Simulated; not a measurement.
# HfH: from a guess to a relaxed structure, part 2 of 2

Where does this trial cell of HfH go when cell and atoms are let free?

DFT PBE, scalar-relativistic, plane waves, PAW. The steps go on from the part before.

**4. A further run, with the input changed**

input.yaml

```yaml
crystal:
  lattice:
    - [2.9053030722, 0.0, 0.0]
    - [0.0, 2.9053030722, 0.0]
    - [0.0, 0.0, 2.9058423434]
  atoms:
    - { symbol: Hf, position: [0.5, 0.5, 0.5] }
    - { symbol: H, position: [0.0, 0.0, 0.0] }
basis:
  ecutwfc: "80 eV"
kpoints:
  mp_grid: { grid: [20, 20, 18] }
hamiltonian:
  xc: pbe
scf:
  occupations: { method: gaussian, width: 0.1 }
  max_iter: 60
output:
  forces: true
  eigenvalues: true
  stress: true
```

Command:

```bash
$ dft run input.yaml --threads 1 --pin off --max-ram 2560MiB --backend cpu --events-out ev --progress --plain --runs-dir out
```

Output (excerpt; [...] marks lines left out):

```text
Warning: basis.ecutwfc = 80 eV is below the records' recommended 420 eV, and the density's cutoff is lower with it unless basis.ecutrho_ratio is high enough to keep the records' density cutoff: compare with a run at a higher cutoff
Warning: RAYON_NUM_THREADS=1 ignored (pool sized by the plan → 1); use --threads N
[...]
Pseudopotentials: kind: paw
Pseudopotential: Hf, paw, valence charge 26, recommended cutoff 420 eV (normal), Hf.paw
Pseudopotential: H, paw, valence charge 1, recommended cutoff 420 eV (normal), H.paw
Functional definition: PBE
[...]
Crystal: 2 atoms, lattice volume = 24.528 Å³
Basis set: ecut = 80 eV, 33 PW (Γ), exchange–correlation on 18×18×18 points (8 copies of the dense FFT grid, shifted against one another)
Bands: 18, of which v1, the nominal top of the filled ones, is band 14 counted from 1 (13 counted from 0)
Symmetry: 16 space group operations
Space group: P4/mmm (ITA 123), of the structure as read, at distance tolerance 2.9e-5 Å
k-points: 660 of 7200
[...]
SCF iter   1: F=—  HF=-15439.188496 eV  |F-HF|=—  |Δ(HF+E_count)|=         —  Δρ=1.87e0  dr2=7.07e2  ethr=1.77e-3  ⟨swp⟩=1.0  Hψ=26217  notcnv=0
[...]
SCF iter  15: F=-14862.338156 eV  HF=-14862.338156 eV  |F-HF|=8.80e-10  |Δ(HF+E_count)|=   4.80e-8  Δρ=2.37e-6  dr2=1.48e-9  ethr=3.70e-10  ⟨swp⟩=5.9  Hψ=43121  notcnv=0
[...]
SCF converged after 15 iterations
Free energy (F): -14862.338156 eV
[...]
E sigma→0 (E₀):  -14862.334162 eV
Entropy (-TS):   -0.007988 eV (-3.994 meV/atom)
Fermi energy:    17.177389 eV
[...]
--- Forces (eV/Å), atoms counted from 1 ---
  atom   1  Hf     0.00000000     0.00000000     0.00000000
  atom   2  H     -0.00000000     0.00000000     0.00000000
[...]
--- Stress (GPa, compression-positive) ---
      530.064694       0.000000       0.000000
        0.000000     530.064694       0.000000
        0.000000       0.000000     458.047748
  P = ⅓ Tr σ = 506.0590 GPa (5060.590 kbar)
--- Band table (eV; the first three rows and the last of 660) ---
  k-point 0: bands = ["-84.8003", "-62.5642", "-62.5642", "-62.5307", "-48.6317", "-32.3541", "-32.3501", "-32.3501", "12.1263", "12.1263", "12.1275", "16.0509", "16.0582", "16.4492", "22.3673", "22.3673", "22.3724", "31.7105"]
[...]
```

It took 7.5 s on 1 thread of Arm Neoverse V1, shared host; peak memory 0.32 GiB.

**5. Checking the result**

This run ends as converged, with warnings (cutoff below recommended). It gives a pressure of 506 GPa, far from the sound run.

Look at the input: basis.ecutwfc is 80 eV. The basis cutoff is far too low: the plane waves can't represent the orbitals near the cores. The potentials' recommended cutoff is 420 eV.

The way back: set basis.ecutwfc to 420.

```csv
run,ending,energy change,pressure (GPa),gap (eV),force (eV/Å),cycles,time
step 3,converged,0,0.0,0.00,0.00,-,2.2 min
altered,converged,+437.07 eV/atom,506.1,0.00,0.00,15,7.5 s
```

Changing the cutoff moves the energy by +437.07 eV/atom, and the pressure goes from 0.0 to 506.1 GPa. The lower cutoff gives the higher energy: the smaller basis describes the state less well. The log warns that the cutoff is under what these potentials recommend, so the shift is basis error.

**6. Relaxing again on a mesh for the new cell**

input.yaml

```yaml
crystal:
  lattice:
    - [2.9053030722, 0.0, 0.0]
    - [0.0, 2.9053030722, 0.0]
    - [0.0, 0.0, 2.9058423434]
  atoms:
    - { symbol: Hf, position: [0.5, 0.5, 0.5] }
    - { symbol: H, position: [0.0, 0.0, 0.0] }
basis:
  ecutwfc: 420
kpoints:
  mp_grid: { grid: [20, 20, 20] }
hamiltonian:
  xc: pbe
scf:
  occupations: { method: gaussian, width: 0.1 }
output:
  forces: true
  stress: true
  eigenvalues: true
relax:
  adjacent_minimum: "off"
  f_tol: 0.01
  max_steps: 80
  cell: { stress_tol: 0.05 }
```

Command:

```bash
$ dft run input.yaml --threads 1 --pin off --max-ram 2560MiB --backend cpu --events-out ev --progress --plain --runs-dir out
```

Output (excerpt; [...] marks lines left out):

```text
Warning: RAYON_NUM_THREADS=1 ignored (pool sized by the plan → 1); use --threads N
[...]
[... 4 set-up lines as earlier in the session ...]
[...]
Crystal: 2 atoms, lattice volume = 24.528 Å³
Basis set: ecut = 420 eV, 461 PW (Γ), exchange–correlation on 40×40×40 points (8 copies of the dense FFT grid, shifted against one another)
Bands: 18, of which v1, the nominal top of the filled ones, is band 14 counted from 1 (13 counted from 0)
[... 2 set-up lines as earlier in the session ...]
k-points: 726 of 8000
[...]
SCF iter   1: F=—  HF=-15736.472065 eV  |F-HF|=—  |Δ(HF+E_count)|=         —  Δρ=2.58e-3  dr2=6.84e-4  ethr=1.77e-3  ⟨swp⟩=5.1  Hψ=56093  notcnv=0
[...]
  atom   2  H      0.00000000     0.00000000     0.00000000
[...]
--- Stress (GPa, compression-positive) ---
        0.000247       0.000000       0.000000
        0.000000       0.000247       0.000000
        0.000000       0.000000       0.000207
  P = ⅓ Tr σ = 0.0002 GPa (0.002 kbar)
--- Band table (eV; the first three rows and the last of 726) ---
  k-point 0: bands = ["-43.1070", "-11.3764", "-11.3764", "-11.3764", "6.9641", "6.9641", "6.9641", "6.9930", "7.0220", "7.0220", "7.0220", "9.2679", "16.9135", "16.9135", "24.9266", "24.9266", "24.9266", "25.4295"]
[...]
--- Relaxed structure (3 steps of the walk, 2 accepted, 1 SCFs on fresh bases) ---
  F+E_penalty+E_count = -15736.47242049 eV   max|allowed force component| = 3.205e-30 eV/Å   (the final SCF, on the basis selected at the relaxed cell)
  cell:  # Å, volume = 24.5409 Å³
    - [2.9060095954707936, 0.0, 0.0]
    - [-4.8145269947258766e-35, 2.9060095954707936, 0.0]
    - [0.0, 0.0, 2.9060100778527764]
  atoms:
    - { symbol: Hf, position: [0.5, 0.5, 0.49999999999999994] }
    - { symbol: H, position: [3.7931531634026765e-39, 5.057537551203568e-40, 0.0] }
```

It took 67 s on 1 thread of Arm Neoverse V1, shared host; peak memory 0.57 GiB.

The steps of the relaxation:

| step | E - E(step 1) (eV/cell) | largest force component (eV/Å) | pressure (GPa) | volume (Å³) |
| --- | --- | --- | --- | --- |
| 1 | 0.0000 | 0.0000 | 0.06 | 24.53 |
| 2 | 0.0000 | 0.0000 | -0.08 | 24.56 |
| 3 | 0.0000 | 0.0000 | 0.00 | 24.54 |
| 4 | 0.0000 | 0.0000 | 0.00 | 24.54 |

Step 1 is the start. Step 4 repeats the geometry before it on a plane-wave basis chosen anew for that cell, so its energy need not be comparable with the rows above. Step 2 was tried and not accepted.

|  | before | after | change |
| --- | --- | --- | --- |
| a (Å) | 2.905 | 2.906 | 0.0 % |
| b (Å) | 2.905 | 2.906 | 0.0 % |
| c (Å) | 2.906 | 2.906 | 0.0 % |
| volume (Å³/atom) | 12.26 | 12.27 | +0.1 % |
| shortest distance (Å) | 2.516 | 2.517 | 0.0 % |
| space group (0.01 Å) | Pm-3m | Pm-3m | same |

**7. Variant: xc_grid 4, mp_grid.shift [0.5, 0.5, 0.5], mixing.algorithm msr1, mixing.beta 0.05**

input.yaml

```yaml
crystal:
  lattice:
    - [2.9060095955, 0.0, 0.0]
    - [0.0, 2.9060095955, 0.0]
    - [0.0, 0.0, 2.9060100779]
  atoms:
    - { symbol: Hf, position: [0.5, 0.5, 0.5] }
    - { symbol: H, position: [0.0, 0.0, 0.0] }
basis:
  ecutwfc: 420
  xc_grid: 4
kpoints:
  mp_grid: { grid: [20, 20, 20], shift: [0.5, 0.5, 0.5] }
hamiltonian:
  xc: pbe
scf:
  occupations: { method: gaussian, width: 0.1 }
  mixing: { algorithm: msr1, beta: 0.05 }
output:
  forces: true
  eigenvalues: true
  stress: true
```

Command:

```bash
$ dft run input.yaml --threads 1 --pin off --max-ram 2560MiB --backend cpu --events-out ev --progress --plain --runs-dir out
```

Output (excerpt; [...] marks lines left out):

```text
Warning: RAYON_NUM_THREADS=1 ignored (pool sized by the plan → 1); use --threads N
[...]
[... 4 set-up lines as earlier in the session ...]
[...]
Crystal: 2 atoms, lattice volume = 24.541 Å³
Basis set: ecut = 420 eV, 461 PW (Γ), exchange–correlation on 80×80×80 points (64 copies of the dense FFT grid, shifted against one another)
Bands: 18, of which v1, the nominal top of the filled ones, is band 14 counted from 1 (13 counted from 0)
Symmetry: 48 space group operations
Space group: Pm-3m (ITA 221), of the structure as read, at distance tolerance 2.9e-5 Å
k-points: 220 of 8000
[...]
SCF iter   1: F=—  HF=-15736.476778 eV  |F-HF|=—  |Δ(HF+E_count)|=         —  Δρ=2.39e-3  dr2=6.15e-4  ethr=1.77e-3  ⟨swp⟩=5.1  Hψ=17007  notcnv=0
[...]
SCF iter   7: F=-15736.477085 eV  HF=-15736.477085 eV  |F-HF|=3.11e-10  |Δ(HF+E_count)|=   1.82e-7  Δρ=5.98e-6  dr2=3.81e-9  ethr=3.70e-10  ⟨swp⟩=6.5  Hψ=18569  notcnv=0
[...]
SCF converged after 7 iterations
Free energy (F): -15736.477085 eV
[...]
E sigma→0 (E₀):  -15736.474999 eV
Entropy (-TS):   -0.004172 eV (-2.086 meV/atom)
Fermi energy:    18.693004 eV
[...]
--- Forces (eV/Å), atoms counted from 1 ---
  atom   1  Hf     0.00000000     0.00000000     0.00000000
  atom   2  H     -0.00000000    -0.00000000    -0.00000000
[...]
--- Stress (GPa, compression-positive) ---
       -0.036690       0.000000      -0.000000
        0.000000      -0.036690      -0.000000
        0.000000      -0.000000      -0.036690
  P = ⅓ Tr σ = -0.0367 GPa (-0.367 kbar)
--- Band table (eV; the first three rows and the last of 220) ---
  k-point 0: bands = ["-43.1005", "-11.3778", "-11.3763", "-11.3763", "6.9691", "6.9691", "6.9693", "6.9972", "7.0267", "7.0268", "7.0268", "9.3127", "16.9462", "16.9462", "24.7614", "24.8618", "24.8618", "25.3076"]
[...]
```

It took 5.1 s on 1 thread of Arm Neoverse V1, shared host; peak memory 0.37 GiB.

```csv
run,ending,energy change,pressure (GPa),gap (eV),force (eV/Å),cycles,time
step 6,converged,0,0.0,0.00,0.00,-,67 s
variant,converged,-2.3 meV/atom,0.0,0.00,0.00,7,5.1 s
```

Changing the numerical grids, k-point mesh and mixing moves the energy by -2.3 meV/atom. Of the settings changed, the mesh is the one that moves energies this far.

**8. What came out**

What follows sums up all 2 parts. Changes of volume or cell count from the first structure of part 1.

```
                                                              quantity                                                                      value
                                symmetry at the end (tolerance 0.05 Å)                                                space group Pm-3m (No. 221)
                                                     conventional cell  a = 2.906 Å, b = 2.906 Å, c = 2.906 Å, α = 90.00°, β = 90.00°, γ = 90.00°
                                                                volume                                                              12.27 Å³/atom
energy over the elements (uncorrected; H, N, O, F and Cl as molecules)                                                              +0.38 eV/atom
                                                       gap on the mesh                                                               none (metal)
```

In words: The symmetry goes from space group P4/mmm (No. 123) to space group Pm-3m (No. 221), and the volume per atom shrinks by 6.0 % from the first guess. With a positive formation energy it can't be a ground state. No finished test with a distortion of lower symmetry is shown, so the end may be a saddle point. The runs treat Hf without spin-orbit coupling.
